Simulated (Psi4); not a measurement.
# GePH4 (SMILES [PH2][GeH2]): UHF/aug-cc-pVDZ

Aim: the vertical doublet–quartet gap of GePH4 at UHF/aug-cc-pVDZ, from 2 runs. 

Program for the calculation: Psi4 1.11.

1 further run of the same task is left out (set aside as unsound or not needed).

### Step 1. Starting point

GePH4: 6 atoms, total charge 0, spin state doublet. SMILES: `[PH2][GeH2]`. The shape comes from GFN2-xTB, which is rough for such elements, and wasn't checked as a minimum. This is one conformer, not always the lowest.

Bond lengths: P1–Ge2 2.313 Å, P1–H3 1.388 Å, P1–H4 1.388 Å, Ge2–H5 1.565 Å, Ge2–H6 1.565 Å. Angles: P1–Ge2–H5 102.6°, P1–Ge2–H6 102.4°, Ge2–P1–H3 96.9°, Ge2–P1–H4 96.8°, H5–Ge2–H6 96.5°, H3–P1–H4 92.5°.

### Step 2. Energy and forces at UHF/aug-cc-pVDZ

Input file run_ase.py:

```python
import numpy as np
from ase.calculators.psi4 import Psi4
from ase import Atoms

mol = Atoms(['P', 'Ge', 'H', 'H', 'H', 'H'], positions=[
    [-0.725480, -0.973200, -0.034920],
    [0.676560, 0.865490, 0.027180],
    [-0.086900, -1.703320, 0.958300],
    [-0.060650, -1.652070, -1.046640],
    [0.107790, 1.766620, -1.119240],
    [0.088690, 1.696480, 1.215320],
])
calc = Psi4(atoms=mol, method='scf', basis='aug-cc-pVDZ', memory='1600MB', num_threads=1, charge=0, multiplicity=2, label='geh4p', reference='uhf')
calc.psi4.set_options({'puream': True, 'e_convergence': 1e-09, 'd_convergence': 1e-08, 'scf_type': 'pk', 'maxiter': 200})
mol.calc = calc

forces = mol.get_forces()
print(f'energy: {mol.get_potential_energy():.6f} eV')
print('forces / eV A^-1')
print(np.round(forces, 5))
```

The run is started by

```bash
$ python run_ase.py
```

geh4p.dat:

```text
[...]
  Running in c1 symmetry.
[...]
  Nuclear repulsion =  161.083166987402933
[...]
  Multiplicity = 2
[...]
  Nalpha       = 26
  Nbeta        = 25
[...]
    Number of basis functions: 99
[...]
   @UHF iter   1: -2417.45059975264303   -3.59926e+00   1.25750e-02 ADIIS/DIIS
[...]
   @UHF iter  17: -2418.36561676864858   -4.54747e-12   6.64593e-09 DIIS
[...]
   @S^2 Observed:                7.647430138E-01
[...]
    Orbital Energies [Eh]
    ---------------------
    Alpha Occupied:
       1A   -405.297266     2A    -79.952794     3A    -52.198341
       4A    -46.288393     5A    -46.286224     6A    -46.286132
       7A     -7.495871     8A     -7.216555     9A     -5.391402
      10A     -5.389231    11A     -5.388103    12A     -5.194037
      13A     -5.187754    14A     -5.187620    15A     -1.657654
      16A     -1.655762    17A     -1.655283    18A     -1.653014
      19A     -1.650910    20A     -0.870529    21A     -0.702931
      22A     -0.537872    23A     -0.452254    24A     -0.446559
      25A     -0.416311    26A     -0.329710
    Alpha Virtual:
[...]
  @UHF Final Energy: -2418.36561676864858
   => Energetics <=
    Nuclear Repulsion Energy =            161.0831669874029330
    One-Electron Energy =               -3689.8298970881455716
    Two-Electron Energy =                1110.3811133320939462
    Total Energy =                      -2418.3656167686485787
  UHF NO Occupations:
  HONO-2 :   24  A 1.9993084
  HONO-1 :   25  A 1.9936902
[...]
 Multipole Moments:
 ------------------------------------------------------------------------------------
     Multipole            Electronic (a.u.)      Nuclear  (a.u.)        Total (a.u.)
 ------------------------------------------------------------------------------------
 L = 1.  Multiply by 2.5417464519 to convert [e a0] to [Debye]
 Dipole X            :          4.3983148           -3.9711567            0.4271581
 Dipole Y            :          4.8499219           -5.0775385           -0.2276166
 Dipole Z            :          0.1570991           -0.1592068           -0.0021077
 Magnitude           :                                                    0.4840225
[...]
  -Total Gradient:
     Atom            X                  Y                   Z
    ------   -----------------  -----------------  -----------------
       1        0.005471180704    -0.001993306721     0.000093433727
       2        0.022301080284    -0.020905278377    -0.000454146172
       3       -0.002958012058     0.007650806848    -0.013739663966
       4       -0.003235135706     0.007199837153     0.014166998957
       5       -0.010830133837     0.004033948855     0.003702620330
       6       -0.010748979396     0.004013992226    -0.003769242878
[...]
```

On the terminal:

```text
energy: -65807.080346 eV
forces / eV A^-1
[[-0.28134  0.1025  -0.0048 ]
 [-1.14677  1.07499  0.02335]
 [ 0.15211 -0.39342  0.70652]
 [ 0.16636 -0.37023 -0.7285 ]
 [ 0.55691 -0.20743 -0.1904 ]
 [ 0.55273 -0.20641  0.19382]]
```

It took 55 s on 1 thread of Intel Xeon Platinum 8488C (Sapphire Rapids), shared host; peak memory 0.63 GiB.

### Step 3. The quartet

Input file calc.inp:

```
memory 1600 mb

molecule {
  0 4
  P
  Ge 1 r2
  H 1 r3 2 a3
  H 1 r4 3 a4 2 d4
  H 2 r5 1 a5 4 d5
  H 2 r6 5 a6 1 d6

  r2 = 2.313083
  r3 = 1.388289
  a3 = 96.89432
  r4 = 1.387963
  a4 = 92.51806
  d4 = 97.14176
  r5 = 1.565188
  a5 = 102.57567
  d5 = 83.84354
  r6 = 1.564549
  a6 = 96.54006
  d6 = -104.30833
  symmetry c1
}

set {
  basis aug-cc-pVDZ
  reference uhf
  puream true
  e_convergence 1e-09
  d_convergence 1e-08
  scf_type pk
  maxiter 200
}

e_tot, wfn = gradient('hf', return_wfn=True)
oeprop(wfn, 'DIPOLE', 'LOWDIN_CHARGES', 'MAYER_INDICES', title='HF')
```

The run is started by

```bash
$ psi4 calc.inp calc.out -n 1
```

calc.out:

```text
[...]
  Running in c1 symmetry.
[...]
  Nuclear repulsion =  161.083166904327157
[...]
  Multiplicity = 4
[...]
  Nalpha       = 27
  Nbeta        = 24
[...]
    Number of basis functions: 99
[...]
   @UHF iter   1: -2417.41536176654017   -3.56403e+00   1.16963e-02 ADIIS/DIIS
[...]
   @UHF iter  22: -2418.16159146834707   -1.31877e-11   8.04399e-09 DIIS
[...]
   @S^2 Observed:                3.771990501E+00
[...]
    Orbital Energies [Eh]
    ---------------------
    Alpha Occupied:
       1A   -405.298050     2A    -80.024307     3A    -52.199924
       4A    -46.289677     5A    -46.288531     6A    -46.286969
       7A     -7.567315     8A     -7.221410     9A     -5.469966
      10A     -5.458722    11A     -5.458076    12A     -5.196770
      13A     -5.195604    14A     -5.190237    15A     -1.661959
      16A     -1.659181    17A     -1.658710    18A     -1.656014
      19A     -1.655231    20A     -0.946263    21A     -0.737493
      22A     -0.586711    23A     -0.527757    24A     -0.489904
      25A     -0.460527    26A     -0.375537    27A     -0.139287
    Alpha Virtual:
[...]
  @UHF Final Energy: -2418.16159146834707
   => Energetics <=
    Nuclear Repulsion Energy =            161.0831669043271575
    One-Electron Energy =               -3688.5380492904814673
    Two-Electron Energy =                1109.2932909178070986
    Total Energy =                      -2418.1615914683470692
  UHF NO Occupations:
  HONO-2 :   25  A 1.0000000
  HONO-1 :   26  A 1.0000000
[...]
  -Total Gradient:
     Atom            X                  Y                   Z
    ------   -----------------  -----------------  -----------------
       1        0.008434654661    -0.008264145094     0.090739345658
       2       -0.029702371191     0.027956972016    -0.115855615707
       3       -0.012821575823    -0.009298164711     0.006815741506
       4        0.008778776323     0.013349396695     0.006717727075
       5        0.015765485013    -0.008612901321     0.005786812707
       6        0.009545031017    -0.015131157585     0.005795988756
[...]
 Multipole Moments:
 ------------------------------------------------------------------------------------
     Multipole            Electronic (a.u.)      Nuclear  (a.u.)        Total (a.u.)
 ------------------------------------------------------------------------------------
 L = 1.  Multiply by 2.5417464519 to convert [e a0] to [Debye]
 Dipole X            :         -0.1995191            0.0668369           -0.1326822
 Dipole Y            :          0.1682160           -0.0444627            0.1237533
 Dipole Z            :          5.4964896           -6.4475097           -0.9510200
 Magnitude           :                                                    0.9681728
[...]
```

Run time: 50 s. Hardware: 1 thread of Intel Xeon Platinum 8488C (Sapphire Rapids), shared host; peak memory 0.59 GiB.

### Step 4. Results

At UHF/aug-cc-pVDZ:

| quantity | value |
| --- | --- |
| doublet: total energy | -2418.36562 Eh |
| doublet: dipole moment | 1.23 D |
| doublet: HOMO energy (highest over α and β) | -8.97 eV |
| doublet: LUMO energy (lowest over α and β) | 0.01 eV |
| doublet: ⟨S²⟩ | 0.765 |
| doublet: largest force on an atom | 1.572 eV/Å |
| quartet: total energy | -2418.16159 Eh |
| quartet: dipole moment | 2.46 D |
| quartet: HOMO energy (highest over α and β) | -3.79 eV |
| quartet: LUMO energy (lowest over α and β) | -2.10 eV |
| quartet: ⟨S²⟩ | 3.772 |
| quartet: largest force on an atom | 6.316 eV/Å |
| vertical energy of the quartet above the doublet | 5.552 eV |

At this shape the quartet lies 5.55 eV (536 kJ/mol) above the doublet. The largest force (doublet) is 1.57 eV/Å: the shape isn't a stationary point for this species at this level.
